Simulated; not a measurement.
# GaC: one candidate structure, part 2 of 3

Where does GaC go from the start given, BeAu type (P2_13, No. 198)?

DFT PBE, scalar-relativistic, plane waves, PAW. Earlier steps stand in the parts before.

**3. Coarse relaxation**

input.yaml: that of step 2 with these lines changed.

```diff
@@ -27 +27,6 @@
   eigenvalues: true
+relax:
+  adjacent_minimum: "off"
+  f_tol: 0.04
+  max_steps: 70
+  cell: { stress_tol: 0.4 }
```

Started as:

```console
$ dft run input.yaml --threads 1 --pin off --max-ram 2560MiB --backend cpu --events-out ev --progress --plain --runs-dir out
```

The program printed:

```text
Warning: RAYON_NUM_THREADS=1 ignored (pool sized by the plan → 1); use --threads N
Engine: dft, x86_64-unknown-linux-gnu
Pseudopotentials: kind: paw
Pseudopotential: Ga, paw, valence charge 13, recommended cutoff 420 eV (normal), Ga.paw
Pseudopotential: C, paw, valence charge 4, recommended cutoff 420 eV (normal), C.paw
Functional definition: PBE
  parameter kappa = 0.804
  parameter beta = 0.06672455060314922
  exchange = pbe_x(kappa = kappa, mu = beta*pi^2/3)
  correlation = pbe_c(beta = beta)
Crystal: 8 atoms, lattice volume = 97.787 Å³
Basis set: ecut = 420 eV, 1935 PW (Γ), exchange–correlation on 64×64×64 points (8 copies of the dense FFT grid, shifted against one another)
Bands: 42, of which v1, the nominal top of the filled ones, is band 34 counted from 1 (33 counted from 0)
Symmetry: 12 space group operations
Space group: P213 (ITA 198), of the structure as read, at distance tolerance 4.6e-5 Å
k-points: 11 of 64 (time reversal used)
Non-local potential: Ga, projectors of the file, l = 0: 2, l = 1: 2, l = 2: 3, l = 3: 1
Non-local potential: C, projectors of the file, l = 0: 2, l = 1: 2, l = 2: 1
PAW form: soft (Blöchl's): semilocal exchange-correlation on the pseudo side does not see the compensation charge
PAW one-centre angular grid: Ga, 590 points (default); XC on 64 Gauss nodes
PAW one-centre angular grid: C, 110 points (default); XC on 64 Gauss nodes
Initial density: superposition of atomic densities (neutral atoms: chi_scale 0, normalization atom), corrected by the library's trained network
Initial wavefunctions: pseudopotential atomic-orbital guess
Functional: x = pbe(κ = 0.804, μ = 0.2195149727645171), c = pbe(β = 0.06672455060314922)
SCF iter   1: F=—  HF=-16120.299632 eV  |F-HF|=—  |Δ(HF+E_count)|=         —  Δρ=3.44e-3  dr2=8.30e-3  ethr=1.77e-3  ⟨swp⟩=5.0  Hψ=1552  notcnv=0
preconditioner: auto → Resta (q_TF=auto, 2.568 Å⁻¹)  ε∞=6.4  [insulator: Δε(μ)=0.158 eV  Ē_g=13.304 eV  σ=0.100 eV  W_gap=0.71  n_scr=26 (ndim 8)  ℏωp=31.0 eV  f_vac=0.000  D(μ)=4.68/eV (n_scr^D=32)  ε∞_Penn≈6.4]
SCF iter   2: F=—  HF=-16120.296418 eV  |F-HF|=—  |Δ(HF+E_count)|=   3.21e-3  Δρ=1.67e-3  dr2=2.44e-3  ethr=1.22e-5  ⟨swp⟩=2.2  Hψ=935  notcnv=0
SCF iter   3: F=—  HF=-16120.296760 eV  |F-HF|=—  |Δ(HF+E_count)|=   3.42e-4  Δρ=8.81e-4  dr2=3.45e-4  ethr=3.59e-6  ⟨swp⟩=2.0  Hψ=815  notcnv=0
SCF iter   4: F=—  HF=-16120.296498 eV  |F-HF|=—  |Δ(HF+E_count)|=   2.62e-4  Δρ=2.87e-4  dr2=4.90e-5  ethr=5.07e-7  ⟨swp⟩=2.0  Hψ=661  notcnv=0
SCF iter   5: F=—  HF=-16120.296507 eV  |F-HF|=—  |Δ(HF+E_count)|=   9.15e-6  Δρ=6.48e-5  dr2=2.73e-6  ethr=7.20e-8  ⟨swp⟩=2.0  Hψ=766  notcnv=0
SCF iter   6: F=—  HF=-16120.296505 eV  |F-HF|=—  |Δ(HF+E_count)|=   1.65e-6  Δρ=1.97e-5  dr2=2.27e-7  ethr=4.02e-9  ⟨swp⟩=2.0  Hψ=669  notcnv=0
SCF iter   7: F=-16120.296505 eV  HF=-16120.296505 eV  |F-HF|=1.90e-8  |Δ(HF+E_count)|=   7.65e-8  Δρ=4.79e-6  dr2=1.34e-8  ethr=1.47e-10  ⟨swp⟩=7.7  Hψ=1643  notcnv=0
SCF 1 converged in 7 iterations: F = -16120.296505 eV  dr2 = 1.34e-8
relax step   1: F+E_penalty+E_count = -16120.29650527 eV  Δ(F+E_penalty+E_count) = +0.000e0 eV  max|allowed force component| = 4.298e-1 eV/Å  Δτ_max = 0.0000 Å  P = -8.671 GPa  Ω = 97.787 Å³  (7 SCF iters, dr2 threshold 1.00e-7 eV, accepted)
Crystal: 8 atoms, lattice volume = 90.177 Å³
Basis set: ecut = 420 eV, 1791 PW (Γ), exchange–correlation on 64×64×64 points (8 copies of the dense FFT grid, shifted against one another)
Initial density: handed on by an earlier stage of this run
Initial wavefunctions: those handed on with the density
iter 1 solved again at ethr=3.32e-4 eV; its pass at ethr=3.10e-3 eV (dr2=2.26e-1 eV) is discarded
SCF iter   1: F=—  HF=-16121.131382 eV  |F-HF|=—  |Δ(HF+E_count)|=         —  Δρ=1.74e-2  dr2=2.26e-1  ethr=3.32e-4  ⟨swp⟩=1.0  Hψ=2091  notcnv=0
preconditioner: auto → Resta (q_TF=auto, 2.603 Å⁻¹)  ε∞=6.5  [insulator: Δε(μ)=0.159 eV  Ē_g=13.697 eV  σ=0.100 eV  W_gap=0.68  n_scr=26 (ndim 8)  ℏωp=32.2 eV  f_vac=0.000  D(μ)=3.85/eV (n_scr^D=26)  ε∞_Penn≈6.5]
SCF iter   2: F=—  HF=-16121.089201 eV  |F-HF|=—  |Δ(HF+E_count)|=   4.22e-2  Δρ=8.92e-3  dr2=5.77e-2  ethr=3.32e-4  ⟨swp⟩=2.0  Hψ=554  notcnv=0
SCF iter   3: F=—  HF=-16121.077615 eV  |F-HF|=—  |Δ(HF+E_count)|=   1.16e-2  Δρ=1.00e-3  dr2=6.58e-4  ethr=8.49e-5  ⟨swp⟩=2.0  Hψ=686  notcnv=0
SCF iter   4: F=—  HF=-16121.077865 eV  |F-HF|=—  |Δ(HF+E_count)|=   2.50e-4  Δρ=5.49e-4  dr2=1.23e-4  ethr=9.67e-7  ⟨swp⟩=2.0  Hψ=836  notcnv=0
SCF iter   5: F=—  HF=-16121.077668 eV  |F-HF|=—  |Δ(HF+E_count)|=   1.97e-4  Δρ=6.87e-5  dr2=2.84e-6  ethr=1.81e-7  ⟨swp⟩=2.0  Hψ=823  notcnv=0
SCF iter   6: F=-16121.077671 eV  HF=-16121.077671 eV  |F-HF|=1.05e-7  |Δ(HF+E_count)|=   2.64e-6  Δρ=1.63e-5  dr2=1.55e-7  ethr=1.18e-9  ⟨swp⟩=6.3  Hψ=2075  notcnv=0
SCF 2 converged in 6 iterations: F = -16121.077671 eV  dr2 = 1.55e-7
relax step   2: F+E_penalty+E_count = -16121.07767066 eV  Δ(F+E_penalty+E_count) = -7.812e-1 eV  max|allowed force component| = 6.371e-1 eV/Å  Δτ_max = 0.0772 Å  P = -1.994 GPa  Ω = 90.177 Å³  energy of the carried Pulay correction = +1.159e-2 eV  (6 SCF iters, dr2 threshold 8.00e-7 eV, accepted)
Crystal: 8 atoms, lattice volume = 77.980 Å³
Basis set: ecut = 420 eV, 1503 PW (Γ), exchange–correlation on 64×64×64 points (8 copies of the dense FFT grid, shifted against one another)
iter 1 solved again at ethr=1.46e-3 eV; its pass at ethr=3.10e-3 eV (dr2=9.95e-1 eV) is discarded
SCF iter   1: F=—  HF=-16122.804225 eV  |F-HF|=—  |Δ(HF+E_count)|=         —  Δρ=3.99e-2  dr2=9.97e-1  ethr=1.46e-3  ⟨swp⟩=1.8  Hψ=2193  notcnv=0
preconditioner: auto → Kerker (q_TF=auto, 2.667 Å⁻¹)  [metal: Δε(μ)=0.085 eV  Ē_g=14.801 eV  σ=0.100 eV  W_gap=0.44  n_scr=26 (ndim 8)  ℏωp=34.7 eV  f_vac=0.000  D(μ)=3.80/eV (n_scr^D=32)]
SCF iter   2: F=—  HF=-16122.606921 eV  |F-HF|=—  |Δ(HF+E_count)|=   1.97e-1  Δρ=2.16e-2  dr2=3.03e-1  ethr=1.46e-3  ⟨swp⟩=2.0  Hψ=553  notcnv=0
SCF iter   3: F=—  HF=-16122.532036 eV  |F-HF|=—  |Δ(HF+E_count)|=   7.49e-2  Δρ=2.81e-3  dr2=3.92e-3  ethr=4.46e-4  ⟨swp⟩=2.0  Hψ=688  notcnv=0  defer=6
SCF iter   4: F=—  HF=-16122.532539 eV  |F-HF|=—  |Δ(HF+E_count)|=   5.03e-4  Δρ=1.08e-3  dr2=3.91e-4  ethr=5.76e-6  ⟨swp⟩=2.0  Hψ=844  notcnv=0  defer=6
SCF iter   5: F=—  HF=-16122.532059 eV  |F-HF|=—  |Δ(HF+E_count)|=   4.80e-4  Δρ=2.28e-4  dr2=3.07e-5  ethr=5.74e-7  ⟨swp⟩=2.1  Hψ=798  notcnv=0  defer=6
SCF iter   6: F=—  HF=-16122.532078 eV  |F-HF|=—  |Δ(HF+E_count)|=   1.90e-5  Δρ=6.35e-5  dr2=2.71e-6  ethr=4.52e-8  ⟨swp⟩=2.0  Hψ=820  notcnv=0  defer=6
SCF iter   7: F=-16122.532078 eV  HF=-16122.532078 eV  |F-HF|=5.61e-8  |Δ(HF+E_count)|=   1.06e-7  Δρ=1.60e-5  dr2=2.03e-7  ethr=1.18e-9  ⟨swp⟩=6.8  Hψ=2104  notcnv=0
SCF 3 converged in 7 iterations: F = -16122.532078 eV  dr2 = 2.03e-7
relax step   3: F+E_penalty+E_count = -16122.53207831 eV  Δ(F+E_penalty+E_count) = -1.454e0 eV  max|allowed force component| = 1.015e0 eV/Å  Δτ_max = 0.1929 Å  P = +19.371 GPa  Ω = 77.980 Å³  energy of the carried Pulay correction = +3.226e-2 eV  (7 SCF iters, dr2 threshold 8.00e-7 eV, accepted)
Crystal: 8 atoms, lattice volume = 77.442 Å³
iter 1 solved again at ethr=5.12e-4 eV; its pass at ethr=3.10e-3 eV (dr2=3.48e-1 eV) is discarded
SCF iter   1: F=—  HF=-16124.418420 eV  |F-HF|=—  |Δ(HF+E_count)|=         —  Δρ=2.90e-2  dr2=3.49e-1  ethr=5.12e-4  ⟨swp⟩=1.8  Hψ=2167  notcnv=0
preconditioner: auto → Resta (q_TF=auto, 2.670 Å⁻¹)  ε∞=6.1  [insulator: Δε(μ)=0.191 eV  Ē_g=15.432 eV  σ=0.100 eV  W_gap=0.80  n_scr=26 (ndim 8)  ℏωp=34.8 eV  f_vac=0.000  D(μ)=2.12/eV (n_scr^D=18)  ε∞_Penn≈6.1]
SCF iter   2: F=—  HF=-16124.345921 eV  |F-HF|=—  |Δ(HF+E_count)|=   7.25e-2  Δρ=1.52e-2  dr2=9.81e-2  ethr=5.12e-4  ⟨swp⟩=2.0  Hψ=553  notcnv=0
SCF iter   3: F=—  HF=-16124.325002 eV  |F-HF|=—  |Δ(HF+E_count)|=   2.09e-2  Δρ=1.66e-3  dr2=1.53e-3  ethr=1.44e-4  ⟨swp⟩=2.0  Hψ=677  notcnv=0
SCF iter   4: F=—  HF=-16124.325002 eV  |F-HF|=—  |Δ(HF+E_count)|=   2.54e-7  Δρ=3.26e-4  dr2=5.47e-5  ethr=2.25e-6  ⟨swp⟩=2.0  Hψ=792  notcnv=0
SCF iter   5: F=—  HF=-16124.324935 eV  |F-HF|=—  |Δ(HF+E_count)|=   6.66e-5  Δρ=1.31e-4  dr2=7.86e-6  ethr=8.05e-8  ⟨swp⟩=2.0  Hψ=831  notcnv=0
SCF iter   6: F=-16124.324937 eV  HF=-16124.324937 eV  |F-HF|=2.31e-7  |Δ(HF+E_count)|=   1.20e-6  Δρ=3.73e-5  dr2=7.42e-7  ethr=1.18e-9  ⟨swp⟩=4.7  Hψ=2351  notcnv=0
SCF 4 converged in 6 iterations: F = -16124.324937 eV  dr2 = 7.42e-7
relax step   4: F+E_penalty+E_count = -16124.32493673 eV  Δ(F+E_penalty+E_count) = -1.793e0 eV  max|allowed force component| = 7.014e-1 eV/Å  Δτ_max = 0.2000 Å  P = +19.511 GPa  Ω = 77.442 Å³  energy of the carried Pulay correction = +3.324e-2 eV  (6 SCF iters, dr2 threshold 8.00e-7 eV, accepted)
Crystal: 8 atoms, lattice volume = 82.169 Å³
Basis set: ecut = 420 eV, 1575 PW (Γ), exchange–correlation on 64×64×64 points (8 copies of the dense FFT grid, shifted against one another)
iter 1 solved again at ethr=4.07e-4 eV; its pass at ethr=3.10e-3 eV (dr2=2.77e-1 eV) is discarded
SCF iter   1: F=—  HF=-16125.896480 eV  |F-HF|=—  |Δ(HF+E_count)|=         —  Δρ=3.10e-2  dr2=2.78e-1  ethr=4.07e-4  ⟨swp⟩=1.6  Hψ=2234  notcnv=0
preconditioner: auto → Kerker (q_TF=auto, 2.644 Å⁻¹)  [metal: Δε(μ)=0.045 eV  Ē_g=15.494 eV  σ=0.100 eV  W_gap=0.25  n_scr=26 (ndim 8)  ℏωp=33.8 eV  f_vac=0.000  D(μ)=3.27/eV (n_scr^D=26)]
SCF iter   2: F=—  HF=-16125.859699 eV  |F-HF|=—  |Δ(HF+E_count)|=   3.68e-2  Δρ=1.66e-2  dr2=9.76e-2  ethr=4.07e-4  ⟨swp⟩=2.0  Hψ=532  notcnv=0
SCF iter   3: F=—  HF=-16125.849882 eV  |F-HF|=—  |Δ(HF+E_count)|=   9.82e-3  Δρ=2.43e-3  dr2=5.62e-3  ethr=1.44e-4  ⟨swp⟩=3.0  Hψ=924  notcnv=0
SCF iter   4: F=—  HF=-16125.847131 eV  |F-HF|=—  |Δ(HF+E_count)|=   2.75e-3  Δρ=1.58e-3  dr2=1.71e-3  ethr=8.27e-6  ⟨swp⟩=2.0  Hψ=826  notcnv=0
SCF iter   5: F=—  HF=-16125.846579 eV  |F-HF|=—  |Δ(HF+E_count)|=   5.52e-4  Δρ=4.89e-4  dr2=1.83e-4  ethr=2.52e-6  ⟨swp⟩=2.7  Hψ=933  notcnv=0
SCF iter   6: F=—  HF=-16125.846505 eV  |F-HF|=—  |Δ(HF+E_count)|=   7.38e-5  Δρ=9.12e-5  dr2=7.02e-6  ethr=2.69e-7  ⟨swp⟩=2.0  Hψ=808  notcnv=0
SCF iter   7: F=-16125.846504 eV  HF=-16125.846504 eV  |F-HF|=4.53e-9  |Δ(HF+E_count)|=   6.04e-7  Δρ=1.76e-5  dr2=2.29e-7  ethr=1.18e-9  ⟨swp⟩=4.5  Hψ=2072  notcnv=0
SCF 5 converged in 7 iterations: F = -16125.846504 eV  dr2 = 2.29e-7
relax step   5: F+E_penalty+E_count = -16125.84650429 eV  Δ(F+E_penalty+E_count) = -1.522e0 eV  max|allowed force component| = 2.684e-1 eV/Å  Δτ_max = 0.2000 Å  P = +6.010 GPa  Ω = 82.169 Å³  energy of the carried Pulay correction = +2.485e-2 eV  (7 SCF iters, dr2 threshold 8.00e-7 eV, accepted)
Crystal: 8 atoms, lattice volume = 84.880 Å³
Basis set: ecut = 420 eV, 1647 PW (Γ), exchange–correlation on 64×64×64 points (8 copies of the dense FFT grid, shifted against one another)
iter 1 solved again at ethr=2.40e-4 eV; its pass at ethr=3.10e-3 eV (dr2=1.63e-1 eV) is discarded
SCF iter   1: F=—  HF=-16126.172051 eV  |F-HF|=—  |Δ(HF+E_count)|=         —  Δρ=2.30e-2  dr2=1.64e-1  ethr=2.40e-4  ⟨swp⟩=1.8  Hψ=2207  notcnv=0
preconditioner: auto → Resta (q_TF=auto, 2.629 Å⁻¹)  ε∞=5.7  [insulator: Δε(μ)=0.298 eV  Ē_g=15.339 eV  σ=0.100 eV  W_gap=0.79  n_scr=26 (ndim 8)  ℏωp=33.2 eV  f_vac=0.000  D(μ)=4.51/eV (n_scr^D=32)  ε∞_Penn≈5.7]
SCF iter   2: F=—  HF=-16126.147510 eV  |F-HF|=—  |Δ(HF+E_count)|=   2.45e-2  Δρ=1.19e-2  dr2=4.90e-2  ethr=2.40e-4  ⟨swp⟩=1.9  Hψ=510  notcnv=0
SCF iter   3: F=—  HF=-16126.143234 eV  |F-HF|=—  |Δ(HF+E_count)|=   4.28e-3  Δρ=1.47e-3  dr2=1.35e-3  ethr=7.21e-5  ⟨swp⟩=3.0  Hψ=913  notcnv=0
SCF iter   4: F=—  HF=-16126.142417 eV  |F-HF|=—  |Δ(HF+E_count)|=   8.17e-4  Δρ=8.17e-4  dr2=3.58e-4  ethr=1.99e-6  ⟨swp⟩=2.0  Hψ=828  notcnv=0
SCF iter   5: F=—  HF=-16126.142332 eV  |F-HF|=—  |Δ(HF+E_count)|=   8.48e-5  Δρ=2.25e-4  dr2=2.72e-5  ethr=5.26e-7  ⟨swp⟩=2.1  Hψ=694  notcnv=0
SCF iter   6: F=—  HF=-16126.142329 eV  |F-HF|=—  |Δ(HF+E_count)|=   3.57e-6  Δρ=4.05e-5  dr2=1.09e-6  ethr=3.99e-8  ⟨swp⟩=2.1  Hψ=718  notcnv=0
SCF iter   7: F=-16126.142329 eV  HF=-16126.142329 eV  |F-HF|=1.45e-9  |Δ(HF+E_count)|=   2.15e-8  Δρ=4.92e-6  dr2=1.41e-8  ethr=1.18e-9  ⟨swp⟩=7.5  Hψ=2062  notcnv=0
SCF 6 converged in 7 iterations: F = -16126.142329 eV  dr2 = 1.41e-8
relax step   6: F+E_penalty+E_count = -16126.14232861 eV  Δ(F+E_penalty+E_count) = -2.958e-1 eV  max|allowed force component| = 3.047e-3 eV/Å  Δτ_max = 0.1424 Å  P = -0.011 GPa  Ω = 84.880 Å³  energy of the carried Pulay correction = +2.023e-2 eV  (7 SCF iters, dr2 threshold 8.00e-7 eV, accepted)
Basis set: ecut = 420 eV, 1647 PW (Γ), exchange–correlation on 60×60×60 points (8 copies of the dense FFT grid, shifted against one another)
Initial wavefunctions: pseudopotential atomic-orbital guess (no wavefunctions were taken with the density)
iter 1 solved again at ethr=2.29e-8 eV; its pass at ethr=3.10e-3 eV (dr2=1.56e-5 eV) is discarded
SCF iter   1: F=—  HF=-16126.128964 eV  |F-HF|=—  |Δ(HF+E_count)|=         —  Δρ=3.85e-4  dr2=2.84e-5  ethr=2.29e-8  ⟨swp⟩=3.4  Hψ=2955  notcnv=0
preconditioner: auto → Resta (q_TF=auto, 2.629 Å⁻¹)  ε∞=5.7  [insulator: Δε(μ)=0.298 eV  Ē_g=15.278 eV  σ=0.100 eV  W_gap=0.79  n_scr=26 (ndim 8)  ℏωp=33.2 eV  f_vac=0.000  D(μ)=4.53/eV (n_scr^D=32)  ε∞_Penn≈5.7]
SCF iter   2: F=—  HF=-16126.128990 eV  |F-HF|=—  |Δ(HF+E_count)|=   2.58e-5  Δρ=2.96e-4  dr2=2.57e-5  ethr=2.29e-8  ⟨swp⟩=2.0  Hψ=830  notcnv=0
SCF iter   3: F=—  HF=-16126.129031 eV  |F-HF|=—  |Δ(HF+E_count)|=   4.12e-5  Δρ=6.70e-5  dr2=1.01e-6  ethr=2.29e-8  ⟨swp⟩=2.0  Hψ=786  notcnv=0
SCF iter   4: F=—  HF=-16126.129024 eV  |F-HF|=—  |Δ(HF+E_count)|=   6.52e-6  Δρ=9.83e-6  dr2=4.82e-8  ethr=1.48e-9  ⟨swp⟩=2.0  Hψ=830  notcnv=0
iter 5 did not close the SCF: its close was put off for the readings that it lacked (scf_convergence_deferred on its scf_iter line)
SCF iter   5: F=-16126.129024 eV  HF=-16126.129024 eV  |F-HF|=2.39e-9  |Δ(HF+E_count)|=   1.64e-7  Δρ=2.19e-6  dr2=9.71e-10  ethr=7.09e-11  ⟨swp⟩=2.0  Hψ=830  notcnv=0
SCF iter   6: F=-16126.129024 eV  HF=-16126.129024 eV  |F-HF|=1.82e-11  |Δ(HF+E_count)|=   2.98e-9  Δρ=2.98e-7  dr2=2.89e-11  ethr=1.43e-12  ⟨swp⟩=4.5  Hψ=1562  notcnv=0
SCF 7 converged in 6 iterations: F = -16126.129024 eV  dr2 = 2.89e-11
relax step   7: F+E_penalty+E_count = -16126.12902450 eV  Δ(F+E_penalty+E_count) = +1.330e-2 eV  max|allowed force component| = 3.038e-3 eV/Å  Δτ_max = 0.0000 Å  P = -0.138 GPa  Ω = 84.880 Å³  stress off target by 1.38e-1 GPa  SCF on the basis re-selected at this cell (its energy is not comparable with the rows above)  (6 SCF iters)
basis re-selected at this cell: Δ(F+E_penalty+E_count) = +1.330e-2 eV, ΔP = -0.127 GPa vs the last step (what re-selecting the basis moved, of the pressure what is left beyond the Pulay correction that the steps carried, after the strain that the cell walked since its last selection, with what the two solves' SCF thresholds leave and, on support functions, any second-order correction that the steps lacked; it is no measure of the basis error at this ecutwfc). The dense FFT grid was sized anew with the basis: this SCF ran on 30×30×30 points, the steps before it on 32×32×32, so part of this shift can come from that change (see relax.cell in the input reference). This SCF's stress stands 1.38e-1 GPa from its target on what of the cell is left free (relax.cell.stress_tol is 4.00e-1 GPa) and its largest allowed force component is 3.04e-3 eV/Å (relax.f_tol is 4.00e-2 eV/Å): within both
SCF converged after 6 iterations
Free energy (F): -16126.129024 eV
Harris-Foulkes:  -16126.129024 eV  (|F-HF|=1.82e-11)
Internal energy: -16126.106387 eV  (E = F + TS)
E sigma→0 (E₀):  -16126.117706 eV
Entropy (-TS):   -0.022638 eV (-2.830 meV/atom)
Fermi energy:    11.958022 eV
--- Per-component energies (eV) ---
  E_band       = 77.137209
  E_kinetic    = 805.097551
  E_local      = -6854.391207  (includes V_loc(G=0)·N_el)
  E_nonlocal   = 1819.322118
  E_hartree    = 3231.605701
  E_xc         = -463.831785
  E_vxc        = -465.107806  (∫ρ·V_xc dr)
  E_paw        = -8362.897113  (= ΣΔE_a)
  E_vpaw       = -1690.994931  (= ΣTr[D̂ρ^β])
  E_aug_tail   = -0.000263  (compensation charges beyond the density's cutoff)
  E_ewald      = -6301.011389
  E_smearing   = -0.022638  (= −TS)
  E_closure    = 0.000000  (closes the sum)
  Σ components = -16126.129024   (vs F -16126.129024, Δ=0.00e0)
--- Forces (eV/Å), atoms counted from 1 ---
  atom   1  Ga    -0.00291853    -0.00291853    -0.00291853
  atom   2  Ga     0.00291853     0.00291853    -0.00291853
  atom   3  Ga    -0.00291853     0.00291853     0.00291853
  atom   4  Ga     0.00291853    -0.00291853     0.00291853
  atom   5  C      0.00303753     0.00303753     0.00303753
  atom   6  C     -0.00303753    -0.00303753     0.00303753
  atom   7  C      0.00303753    -0.00303753    -0.00303753
  atom   8  C     -0.00303753     0.00303753    -0.00303753
  max |Σ_I F_I| component: 1.73e-18 eV/Å
--- Stress (GPa, compression-positive) ---
       -0.138150      -0.000000       0.000000
       -0.000000      -0.138150       0.000000
        0.000000       0.000000      -0.138150
  P = ⅓ Tr σ = -0.1381 GPa (-1.381 kbar)
--- Band table (eV; the first three rows and the last of 11) ---
  k-point 0: bands = ["-3.1329", "-3.1329", "-3.1329", "-3.0385", "-2.6219", "-2.6219", "-2.6219", "-2.4898", "-2.4898", "-2.4898", "-2.4453", "-2.4453", "-2.3609", "-2.3609", "-2.3609", "-2.2773", "-2.2773", "-2.2773", "-2.2773", "-2.2773", "-2.2773", "3.2189", "3.2189", "3.2189", "5.3445", "5.3445", "5.3445", "9.5851", "9.5851", "9.5851", "9.5851", "9.5851", "9.5851", "12.0837", "12.0837", "12.0837", "12.5343", "12.5343", "12.5343", "16.9142", "18.6457", "18.6457"]
  k-point 1: bands = ["-3.0500", "-3.0500", "-3.0416", "-2.7122", "-2.6024", "-2.5830", "-2.5830", "-2.5089", "-2.4637", "-2.4637", "-2.4329", "-2.4130", "-2.4130", "-2.3949", "-2.3733", "-2.3417", "-2.3416", "-2.3139", "-2.3139", "-2.2773", "-2.2773", "1.0941", "3.2973", "3.2973", "5.8138", "5.8138", "7.6445", "8.1379", "8.1379", "8.6954", "8.6954", "9.9601", "9.9601", "11.5601", "12.0306", "12.0306", "13.0003", "14.4792", "14.4792", "18.0860", "19.0697", "19.9717"]
  k-point 2: bands = ["-2.9471", "-2.9471", "-2.8245", "-2.8245", "-2.5555", "-2.5555", "-2.4845", "-2.4845", "-2.4748", "-2.4748", "-2.4748", "-2.4748", "-2.4031", "-2.4031", "-2.3940", "-2.3940", "-2.3940", "-2.3940", "-2.2773", "-2.2773", "-1.1170", "-1.1170", "3.3921", "3.3921", "7.0793", "7.0793", "7.0793", "7.0793", "7.2904", "7.2904", "9.9013", "9.9013", "10.9327", "10.9327", "10.9327", "10.9327", "16.1178", "16.1178", "17.0816", "17.0816", "20.3528", "20.3528"]
  k-point 10: bands = ["-2.6099", "-2.6099", "-2.6099", "-2.6099", "-2.6099", "-2.6099", "-2.6099", "-2.6099", "-2.6073", "-2.6073", "-2.6073", "-2.6073", "-2.3229", "-2.3229", "-2.3229", "-2.3229", "-2.3229", "-2.3229", "-2.3229", "-2.3229", "0.9582", "0.9582", "0.9582", "0.9582", "3.8563", "3.8563", "3.8563", "3.8563", "12.7869", "12.7869", "12.7869", "12.7869", "12.7869", "12.7869", "12.7869", "12.7869", "17.6331", "17.6331", "17.6331", "17.6331", "19.4908", "19.4908"]
--- Relaxed structure (6 steps of the walk, 6 accepted, 1 SCFs on fresh bases) ---
  F+E_penalty+E_count = -16126.12902450 eV   max|allowed force component| = 3.038e-3 eV/Å   (the final SCF, on the basis selected at the relaxed cell)
  cell:  # Å, volume = 84.8800 Å³
    - [4.394759699412203, -5.135813185032631e-34, 0.0]
    - [-2.054325274013051e-33, 4.394759699412203, -7.703719777548943e-34]
    - [1.0271626370065257e-33, 2.5679065925163143e-34, 4.394759699412203]
  atoms:
    - { symbol: Ga, position: [0.750196406118029, 0.750196406118029, 0.750196406118029] }
    - { symbol: Ga, position: [0.749803593881971, 0.24980359388197107, 0.25019640611802896] }
    - { symbol: Ga, position: [0.25019640611802896, 0.749803593881971, 0.24980359388197107] }
    - { symbol: Ga, position: [0.24980359388197107, 0.25019640611802896, 0.749803593881971] }
    - { symbol: C, position: [0.24980434124675335, 0.24980434124675335, 0.24980434124675333] }
    - { symbol: C, position: [0.2501956587532466, 0.7501956587532467, 0.7498043412467534] }
    - { symbol: C, position: [0.7498043412467534, 0.2501956587532467, 0.7501956587532467] }
    - { symbol: C, position: [0.7501956587532467, 0.7498043412467534, 0.2501956587532466] }
```

It took 25 s on 1 thread of Intel Xeon Platinum 8488C (Sapphire Rapids), shared host; peak memory 0.37 GiB.

Relaxation path:

| step | E - E(step 1) (eV/cell) | largest force component (eV/Å) | pressure (GPa) | volume (Å³) |
| --- | --- | --- | --- | --- |
| 1 | 0.0000 | 0.4298 | -8.67 | 97.79 |
| 2 | -0.7812 | 0.6371 | -1.99 | 90.18 |
| 3 | -2.2356 | 1.0146 | 19.37 | 77.98 |
| 4 | -4.0284 | 0.7014 | 19.51 | 77.44 |
| 5 | -5.5500 | 0.2684 | 6.01 | 82.17 |
| 6 | -5.8458 | 0.0030 | -0.01 | 84.88 |
| 7 | -5.8325 | 0.0030 | -0.14 | 84.88 |

Step 1 is the start. Step 7 repeats the geometry before it on a plane-wave basis chosen anew for that cell, so its energy need not be comparable with the rows above.

|  | before | after | change |
| --- | --- | --- | --- |
| a (Å) | 4.607 | 4.395 | -4.6 % |
| b (Å) | 4.607 | 4.395 | -4.6 % |
| c (Å) | 4.607 | 4.395 | -4.6 % |
| volume (Å³/atom) | 12.22 | 10.61 | -13.2 % |
| shortest distance (Å) | 2.442 | 2.197 | -10.0 % |
| space group (0.01 Å) | P2_13 | Fm-3m | changed |

Forces and stress were held to the start's 12 operations: a distortion of lower symmetry was not tested.

(Continued in part 3 of 3.)
